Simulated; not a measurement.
Task: energies of removing a hydrogen of CH5AlClFSi, SMILES FC[SiH2][AlH][Cl], with the Python package of the program (0.2.0). Give the script and its output. Settings (for the species named): r2scan0, def2-SVP basis, multiplicity 1.

The script reads `ch5alclfsi.xyz`:
```text
10

F    -2.02970    0.23140    0.60870
C    -1.33030    0.63780   -0.50450
Si    0.07430   -0.53740   -0.71310
Al    1.56280   -0.41070    1.20690
Cl    2.41450    1.49650    1.76360
H    -1.96110    0.61940   -1.41420
H    -0.91360    1.67340   -0.35970
H    -0.36300   -1.89230   -0.86420
H     0.89200   -0.14660   -1.84490
H     1.73720   -1.72260    2.12440
```

`ch5alclfsi_bde.py`:
```python
import dft as az

BASIS_SET = "def2-SVP"
XC = "r2scan0"


def total_energy(molecule, charge=0, unpaired=0):
    calc = molecule.calculation().basis(gaussian=BASIS_SET).functional(XC)
    if charge:
        calc = calc.charge(charge)
    if unpaired:
        calc = calc.spin("collinear", total=unpaired)
    report = calc.run(threads=1).report
    if report["published_state_doubts"]:
        print("  doubts:", report["published_state_doubts"])
    return report["free_energy_ev"]

def without(molecule, index):
    rest = az.Crystal.molecule()
    for i, site in enumerate(molecule.cartesian_sites):
        if i != index:
            rest = rest.atom(site.symbol, site.position_ang)
    return rest

molecule = az.Crystal.molecule_from_extxyz("ch5alclfsi.xyz")

whole = total_energy(molecule, 0)
hydrogen = total_energy(az.Crystal.molecule().atom("H", (0, 0, 0)), 0, 1)
print(f"E(molecule) = {whole:.5f} eV, E(H) = {hydrogen:.5f} eV")
for index in [6, 8, 9]:
    radical = total_energy(without(molecule, index), 0, 1)
    print(f"H{index}: homolysis {(radical + hydrogen - whole):.3f} eV")
```

```console
$ python ch5alclfsi_bde.py
E(molecule) = -30817.39952 eV, E(H) = -13.58464 eV
H6: homolysis 4.533 eV
H8: homolysis 3.723 eV
H9: homolysis 3.478 eV
```

Reading the output:
- Total energies depend on the basis set; only differences at equal settings carry meaning.
- The geometry is a force-field or estimated start, not a minimum of this method, and the basis set is short of its limit. All parts are taken at fixed geometry, without zero-point energy.
- Timing: 25 s on 1 thread of Intel(R) Xeon(R) 6975P-C (Granite Rapids) (shared host), peak memory 0.43 GiB.
